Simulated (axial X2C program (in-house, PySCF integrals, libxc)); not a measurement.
# A two-component session on YbAl: properties at the nuclei

Aim: properties at the nuclei of YbAl, with spin–orbit coupling in the Hamiltonian from the start.

Program: an in-house X2C program for linear molecules on PySCF integrals. Level of theory: two-component X2C with atomic mean-field terms, Yb dyall-cv3z, Al dyall-v3z. These are calculated values, not measurements.

## 1. Input

task.json reads:

```json
{
 "zs": [
  70,
  13
 ],
 "q": 0,
 "bas": [
  "dyall-cv3z",
  "dyall-v3z"
 ],
 "r0": 2.96,
 "levels": [
  "PBE0",
  "HF",
  "PBE50",
  "LDA",
  "r2SCAN"
 ],
 "nst": 3
}
```

Keys: zs atomic numbers; q charge; bas basis sets; r0 starting distance in Å; levels methods (HF also brings MP2); nst determinants followed.

The run is started by

```console
$ python soeom.py task.json out
```

Nuclei are Gaussian, cores are contracted, and the Gaunt term is on.

## 2. Expectation values, lowest determinant

R = 3.202 Å. State: Ω = 1/2 (unpaired: ω = 1/2).

Output of the PBE0 run:

```text
two-component X2C + atomic mean field  PBE0
basis functions 230  fitting functions 1200  grid points 5084
iter        total energy     max residual
   1     -14299.472311369     5.03e-05
   2     -14299.472311373     7.88e-06
converged
one-electron -19927.66508412  Coulomb 5805.11880355  exact exchange -77.60775203  xc functional -238.17507007  nuclear repulsion 150.39077512  atomic mean-field constant -11.53398382
```

The highest occupied spinor is 71% Al p, 13% Yb d, 12% Yb p.

| level | Eeff magnitude (GV/cm) | Ws magnitude Yb (kHz) | A∥/gI Yb (MHz) | qzz Yb (a.u.) | A∥/gI Al (MHz) | qzz Al (a.u.) | μ (D) |
| --- | --- | --- | --- | --- | --- | --- | --- |
| PBE0 | 10.8 | 19.3 | 1450 | -0.49 | 286 | -0.06 | -2.54 |
| HF | 33.4 | 58.8 | 3550 | -2.27 | 198 | -0.37 | -3.08 |
| PBE50 | 21.3 | 37.8 | 2400 | -0.74 | 278 | -0.09 | -2.80 |
| LDA | 4.74 | 8.78 | 940 | -0.33 | 238 | -0.05 | -2.19 |
| r2SCAN | 17.4 | 31.6 | 2330 | -0.34 | 245 | -0.09 | -2.54 |

Eeff is the effective electric field on the electron dipole moment in this Ω state and Ws the scalar–pseudoscalar constant (defined with the proton number Z and per Ω); A∥ is the parallel hyperfine constant, which follows by multiplying with the nuclear g factor gI = μI/(I μN); qzz is the electric field gradient, eQq0 = 234.96 MHz × Q/barn × qzz; μ is positive if Al is the positive end. The operators were transformed with the bare-nucleus X2C matrices.

## 3. Expectation values, a higher determinant

R = 3.202 Å. State: Ω = 3/2 (unpaired: ω = 3/2), 0.04 eV above the lowest in the PBE0 search for states (made at or near this distance, with looser thresholds).

Output of the PBE0 run:

```text
two-component X2C + atomic mean field  PBE0
basis functions 230  fitting functions 1200  grid points 5084
iter        total energy     max residual
   1     -14299.470941984     4.64e-05
   2     -14299.470941986     6.09e-06
converged
one-electron -19927.62172412  Coulomb 5805.07770680  exact exchange -77.60809596  xc functional -238.17562001  nuclear repulsion 150.39077512  atomic mean-field constant -11.53398382
```

The highest occupied spinor is 72% Al p, 14% Yb d, 10% Yb p.

| level | Eeff magnitude (GV/cm) | Ws magnitude Yb (kHz) | A∥/gI Yb (MHz) | qzz Yb (a.u.) | A∥/gI Al (MHz) | qzz Al (a.u.) | μ (D) |
| --- | --- | --- | --- | --- | --- | --- | --- |
| PBE0 | 10.6 | 6.35 | -387 | -0.56 | 28.9 | -0.04 | -2.62 |
| HF | 40 | 23.6 | -1080 | -2.18 | 16.4 | -0.30 | -3.34 |
| PBE50 | 21.9 | 12.9 | -709 | -0.79 | 29.4 | -0.07 | -2.89 |
| LDA | 4.2 | 2.63 | -156 | -0.41 | 43.4 | -0.03 | -2.29 |
| r2SCAN | 17.3 | 10.5 | -561 | -0.36 | 22.8 | -0.08 | -2.63 |

## 4. Expectation values, a higher determinant

R = 3.202 Å. State: Ω = 5/2 (unpaired: 2 × ω = 1/2, ω = 3/2), 1.02 eV above the lowest in the PBE0 search for states (made at or near this distance, with looser thresholds).

Output of the PBE0 run:

```text
two-component X2C + atomic mean field  PBE0
basis functions 230  fitting functions 1200  grid points 5084
iter        total energy     max residual
   1     -14299.434865444     8.95e-05
   2     -14299.434865451     2.63e-05
   3     -14299.434865460     4.00e-05
   4     -14299.434865460     1.47e-05
   5     -14299.434865461     1.16e-05
   6     -14299.434865462     2.57e-06
converged
one-electron -19926.70126283  Coulomb 5804.23398217  exact exchange -77.62522750  xc functional -238.19914860  nuclear repulsion 150.39077512  atomic mean-field constant -11.53398382
```

The highest occupied spinor is 47% Al p, 25% Yb p, 15% Yb s.

| level | Eeff magnitude (GV/cm) | Ws magnitude Yb (kHz) | A∥/gI Yb (MHz) | qzz Yb (a.u.) | A∥/gI Al (MHz) | qzz Al (a.u.) | μ (D) |
| --- | --- | --- | --- | --- | --- | --- | --- |
| PBE0 | 14 | 4.57 | 1830 | -3.37 | 59.6 | -0.60 | -4.38 |
| HF | 14.2 | 4.77 | 1580 | -3.88 | 43 | -0.66 | -3.95 |
| PBE50 | 14.5 | 4.78 | 1780 | -3.60 | 56.3 | -0.60 | -4.31 |
| LDA | 13.7 | 4.44 | 1820 | -2.38 | 81.9 | -0.60 | -4.34 |
| r2SCAN | 14.4 | 4.72 | 1860 | -3.20 | 64.5 | -0.60 | -4.49 |

## 5. What came out

```
                                  quantity                                     value
                              lowest state               Ω = 1/2 (unpaired: ω = 1/2)
              Eeff magnitude (GV/cm), PBE0                                      10.8
               Ws magnitude Yb (kHz), PBE0                                      19.3
                      A∥/gI Yb (MHz), PBE0                                      1450
                       qzz Yb (a.u.), PBE0                                     -0.49
                              higher state               Ω = 3/2 (unpaired: ω = 3/2)
Eeff magnitude (GV/cm), PBE0, higher state                                      10.6
 Ws magnitude Yb (kHz), PBE0, higher state                                      6.35
        A∥/gI Yb (MHz), PBE0, higher state                                      -387
         qzz Yb (a.u.), PBE0, higher state                                     -0.56
                              higher state  Ω = 5/2 (unpaired: 2 × ω = 1/2, ω = 3/2)
Eeff magnitude (GV/cm), PBE0, higher state                                        14
 Ws magnitude Yb (kHz), PBE0, higher state                                      4.57
        A∥/gI Yb (MHz), PBE0, higher state                                      1830
         qzz Yb (a.u.), PBE0, higher state                                     -3.37
```

What this shows: In the first state, the effective field runs from 4.74 to 33.4 GV/cm over the mean-field levels, so the levels don't agree on it. The expectation values come from single determinants. Eeff is the effective electric field on the electron dipole moment in this Ω state and Ws the scalar–pseudoscalar constant (defined with the proton number Z and per Ω); A∥ is the parallel hyperfine constant, which follows by multiplying with the nuclear g factor gI = μI/(I μN); qzz is the electric field gradient, eQq0 = 234.96 MHz × Q/barn × qzz; μ is positive if Al is the positive end. The operators were transformed with the bare-nucleus X2C matrices. A second determinant lies within 0.1 eV, so which state is lowest is not settled.

Time and hardware: 3 timed runs behind this (inputs of 2 atoms) needed 6.9 to 7.8 s of wall time each, on one thread of Intel Xeon 6975P-C (Granite Rapids). The hosts were shared with other jobs.
